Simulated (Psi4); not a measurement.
# CH5FOSi (SMILES CO[SiH2]F) at CAM-B3LYP/def2-SVP

Aim: the energy change on altering one bond length of CH5FOSi at CAM-B3LYP/def2-SVP, from 2 runs. Input form: a Python script.

The calculation is run with Psi4 1.11.

7 further runs of the same task are left out: 7 that didn't finish. Runs told in other sessions of the task aren't counted.

### 1 The molecule

CH5FOSi: 9 atoms, total charge 0, spin state singlet. SMILES: `CO[SiH2]F`. The shape is that of a PBE0-D4/def2-TZVP optimisation. This is one conformer, not always the lowest.

Bond lengths: C1–O2 1.412 Å, O2–Si3 1.623 Å, Si3–F4 1.598 Å, C1–H5 1.094 Å, C1–H6 1.091 Å, C1–H7 1.096 Å, Si3–H8 1.474 Å, Si3–H9 1.483 Å. Some angles: C1–O2–Si3 125.2°, O2–Si3–F4 111.1°, O2–C1–H5 110.6°, O2–C1–H6 108.3°, O2–C1–H7 111.7°, O2–Si3–H8 106.8°, O2–Si3–H9 110.6°, F4–Si3–H8 108.2°, F4–Si3–H9 105.9°, H5–C1–H6 108.8°.

### 2 Energy and forces at CAM-B3LYP/def2-SVP

Contents of calc.py:

```python
import psi4

psi4.set_memory('2200 MB')
psi4.set_num_threads(1)
psi4.core.set_output_file('ch5fosi.out', False)

mol = psi4.geometry("""
0 1
C     -0.52950126     2.17450785    -1.30088746
O     -1.40520035    -0.12132042    -0.26078221
Si     0.31917474    -2.13104415     1.28482479
F      2.27145080    -3.52471717    -0.54820955
H      0.35829207     1.85004188    -3.13845715
H     -2.14653990     3.42720730    -1.55524460
H      0.83790456     3.10576489    -0.05480206
H     -1.41389309    -4.04722644     2.32795361
H      1.87536421    -0.82051908     3.21310133
units bohr
symmetry c1
""")

options = {'basis': 'def2-SVP', 'reference': 'rks', 'puream': True, 'e_convergence': 1e-09, 'd_convergence': 1e-08, 'scf_type': 'pk', 'dft_radial_points': 99, 'dft_spherical_points': 590}
psi4.set_options(options)

e, wfn = psi4.gradient('CAM-B3LYP', return_wfn=True)
psi4.oeprop(wfn, 'WIBERG_LOWDIN_INDICES', 'QUADRUPOLE', 'MAYER_INDICES')
print('gradient / Eh bohr^-1')
print(e.np.round(6))
print(f'energy = {wfn.energy():.10f} Eh')
```

On the command line:

```console
$ python calc.py
```

ch5fosi.out:

```text
[...]
  Running in c1 symmetry.
[...]
  Nuclear repulsion =  182.271974624346029
[...]
  Multiplicity = 1
[...]
  Nalpha       = 21
  Nbeta        = 21
[...]
    Number of basis functions: 85
[...]
   @RKS iter   1:  -505.27784115895065   -5.13344e-01   7.23325e-03 DIIS/ADIIS
[...]
   @RKS iter  11:  -505.43107698508021   -1.70530e-12   2.97554e-09 DIIS
[...]
    Orbital Energies [Eh]
    ---------------------
    Doubly Occupied:
       1A    -66.242703     2A    -24.743265     3A    -19.214148
       4A    -10.320624     5A     -5.405991     6A     -3.770565
       7A     -3.768434     8A     -3.766431     9A     -1.238056
      10A     -1.096014    11A     -0.774351    12A     -0.631843
      13A     -0.559660    14A     -0.543182    15A     -0.540352
      16A     -0.506679    17A     -0.503587    18A     -0.468870
      19A     -0.412123    20A     -0.382722    21A     -0.370594
[...]
  @RKS Final Energy:  -505.43107698508021
   => Energetics <=
    Nuclear Repulsion Energy =            182.2719746243460293
    One-Electron Energy =               -1060.6416837844244583
    Two-Electron Energy =                 408.1974199265483776
    DFT Exchange-Correlation Energy =     -35.2587877515501660
    Empirical Dispersion Energy =           0.0000000000000000
    VV10 Nonlocal Energy =                  0.0000000000000000
    Total Energy =                       -505.4310769850802103
[...]
  -Total Gradient:
     Atom            X                  Y                   Z
    ------   -----------------  -----------------  -----------------
       1        0.004334926868     0.007096195304    -0.002828154915
       2        0.003578673338    -0.009459026125     0.006259136785
       3        0.004601268630     0.002819215445    -0.015355186161
       4       -0.010215698305     0.006964315872     0.010051259092
       5       -0.002494647449    -0.000001278575     0.005049381587
       6        0.003723023807    -0.004296352814     0.001286357257
       7       -0.003578438625    -0.002900296092    -0.002942464743
       8        0.000180873410     0.000338851830    -0.000819277661
       9       -0.000163075842    -0.000565069002    -0.000716382034
[...]
 Multipole Moments:
 ------------------------------------------------------------------------------------
     Multipole            Electronic (a.u.)      Nuclear  (a.u.)        Total (a.u.)
 ------------------------------------------------------------------------------------
 L = 1.  Multiply by 2.5417464519 to convert [e a0] to [Debye]
 Dipole X            :          1.9303926           -1.9439440           -0.0135514
 Dipole Y            :         -5.3017771            5.9446443            0.6428673
 Dipole Z            :         -0.3983855            0.5177225            0.1193370
 Magnitude           :                                                    0.6539903
 L = 2.  Multiply by 1.3450342976 to convert [e a0^2] to [Debye ang]
 Quadrupole XX       :        -99.0449995           74.0018296          -25.0431699
 Quadrupole XY       :         77.0635711          -76.3575366            0.7060345
[...]
```

On the terminal:

```text
gradient / Eh bohr^-1
[[ 4.3350e-03  7.0960e-03 -2.8280e-03]
 [ 3.5790e-03 -9.4590e-03  6.2590e-03]
 [ 4.6010e-03  2.8190e-03 -1.5355e-02]
 [-1.0216e-02  6.9640e-03  1.0051e-02]
 [-2.4950e-03 -1.0000e-06  5.0490e-03]
 [ 3.7230e-03 -4.2960e-03  1.2860e-03]
 [-3.5780e-03 -2.9000e-03 -2.9420e-03]
 [ 1.8100e-04  3.3900e-04 -8.1900e-04]
 [-1.6300e-04 -5.6500e-04 -7.1600e-04]]
energy = -505.4310769851 Eh
```

Run time: 31 s. Hardware: 1 thread of Intel Xeon Platinum 8259CL at 2.50GHz (Skylake/Cascade Lake), shared host; peak memory 1.4 GiB.

### 3 The distorted shape: the energy at CAM-B3LYP/def2-SVP

Contents of calc.py:

```python
import psi4

psi4.set_memory('2200 MB')
psi4.set_num_threads(1)
psi4.set_output_file('output.dat', False)

m = psi4.geometry("""
0 1
C
O 1 1.411971
Si 2 2.1093 1 125.1623
F 3 1.59753 2 111.11275 1 -70.13521
H 1 1.093506 2 110.64255 3 82.54197
H 1 1.090769 5 108.82825 2 -118.84614
H 1 1.096019 6 108.59726 5 118.27041
H 3 1.47444 4 108.18408 2 116.98007
H 3 1.483344 8 114.16085 4 -117.64722
symmetry c1
no_reorient
no_com
""")

psi4.set_options({
    'basis': 'def2-SVP',
    'puream': True,
    'e_convergence': 1e-09,
    'd_convergence': 1e-08,
    'scf_type': 'pk',
    'dft_radial_points': 99,
    'dft_spherical_points': 590,
})

e_tot = psi4.energy("CAM-B3LYP")
print(f'total energy {e_tot:.8f} hartree = {e_tot * 27.211386:.5f} eV')
for k, v in sorted(psi4.core.scalar_variables().items()):
    print(f'{k:45s} {v:18.10f}')
```

On the command line:

```console
$ python calc.py
```

output.dat:

```text
[...]
  Running in c1 symmetry.
[...]
  Nuclear repulsion =  166.625837490586690
[...]
  Multiplicity = 1
[...]
  Nalpha       = 21
  Nbeta        = 21
[...]
    Number of basis functions: 85
[...]
   @RKS iter   1:  -505.17002590374432   -7.99369e-01   7.76181e-03 DIIS/ADIIS
[...]
   @RKS iter  12:  -505.36395919153750   -3.69482e-12   3.49297e-09 DIIS
[...]
    Orbital Energies [Eh]
    ---------------------
    Doubly Occupied:
       1A    -66.287196     2A    -24.770373     3A    -19.184798
       4A    -10.290659     5A     -5.445736     6A     -3.810452
       7A     -3.808558     8A     -3.805961     9A     -1.262794
      10A     -1.017670    11A     -0.720782    12A     -0.645513
      13A     -0.541088    14A     -0.538859    15A     -0.532181
      16A     -0.494635    17A     -0.494150    18A     -0.465968
      19A     -0.429367    20A     -0.334112    21A     -0.313553
[...]
  @RKS Final Energy:  -505.36395919153750
   => Energetics <=
    Nuclear Repulsion Energy =            166.6258374905866901
    One-Electron Energy =               -1029.4180276420308928
    Two-Electron Energy =                 392.5793017054465395
    DFT Exchange-Correlation Energy =     -35.1510707455398901
    Empirical Dispersion Energy =           0.0000000000000000
    VV10 Nonlocal Energy =                  0.0000000000000000
    Total Energy =                       -505.3639591915375036
[...]
 Multipole Moments:
 ------------------------------------------------------------------------------------
     Multipole            Electronic (a.u.)      Nuclear  (a.u.)        Total (a.u.)
 ------------------------------------------------------------------------------------
 L = 1.  Multiply by 2.5417464519 to convert [e a0] to [Debye]
 Dipole X            :         -3.2110703            3.6635458            0.4524755
 Dipole Y            :         -3.8158058            3.3119781           -0.5038277
 Dipole Z            :          4.7627846           -4.6550872            0.1076974
 Magnitude           :                                                    0.6856932
[...]
```

The script printed:

```text
total energy -505.36395919 hartree = -13751.65376 eV
CURRENT ENERGY                                   -505.3639591915
CURRENT REFERENCE ENERGY                         -505.3639591915
DD SOLVATION ENERGY                                 0.0000000000
DFT FUNCTIONAL TOTAL ENERGY                      -505.3639591915
DFT TOTAL ENERGY                                 -505.3639591915
DFT VV10 ENERGY                                     0.0000000000
DFT XC ENERGY                                     -35.1510707455
GRID ELECTRONS ALPHA                               21.0000008663
GRID ELECTRONS BETA                                21.0000008663
GRID ELECTRONS TOTAL                               42.0000017327
NUCLEAR REPULSION ENERGY                          166.6258374906
ONE-ELECTRON ENERGY                             -1029.4180276420
PCM POLARIZATION ENERGY                             0.0000000000
PE ENERGY                                           0.0000000000
SCF ITERATION ENERGY                             -505.3639591915
SCF ITERATIONS                                     12.0000000000
SCF TOTAL ENERGY                                 -505.3639591915
TWO-ELECTRON ENERGY                               392.5793017054
XC GRID RADIAL POINTS                              99.0000000000
XC GRID SPHERICAL POINTS                          590.0000000000
XC GRID TOTAL POINTS                           500427.0000000000
```

Run time: 22 s. Hardware: 1 thread of Intel Xeon Platinum 8259CL at 2.50GHz (Skylake/Cascade Lake), shared host; peak memory 1.3 GiB.

### 4 Outcome

At CAM-B3LYP/def2-SVP:

| quantity | value |
| --- | --- |
| first shape: total energy | -505.43108 Eh |
| first shape: dipole moment | 1.66 D |
| first shape: HOMO energy | -10.08 eV |
| first shape: LUMO energy | 2.50 eV |
| first shape: HOMO–LUMO gap | 12.59 eV |
| first shape: largest force on an atom | 0.837 eV/Å |
| distorted shape: total energy | -505.36396 Eh |
| distorted shape: dipole moment | 1.74 D |
| distorted shape: HOMO energy | -8.53 eV |
| distorted shape: LUMO energy | 0.65 eV |
| distorted shape: HOMO–LUMO gap | 9.18 eV |
| energy change with the O2–Si3 bond stretched from 1.623 to 2.109 Å | 1.826 eV |

In words: With the O2–Si3 bond stretched from 1.623 to 2.109 Å the energy rises by 1.83 eV (176 kJ/mol). The first shape isn't relaxed at this level, so the change isn't measured from a minimum. The largest force (first shape) is 0.84 eV/Å: the shape isn't a stationary point for this species at this level. 
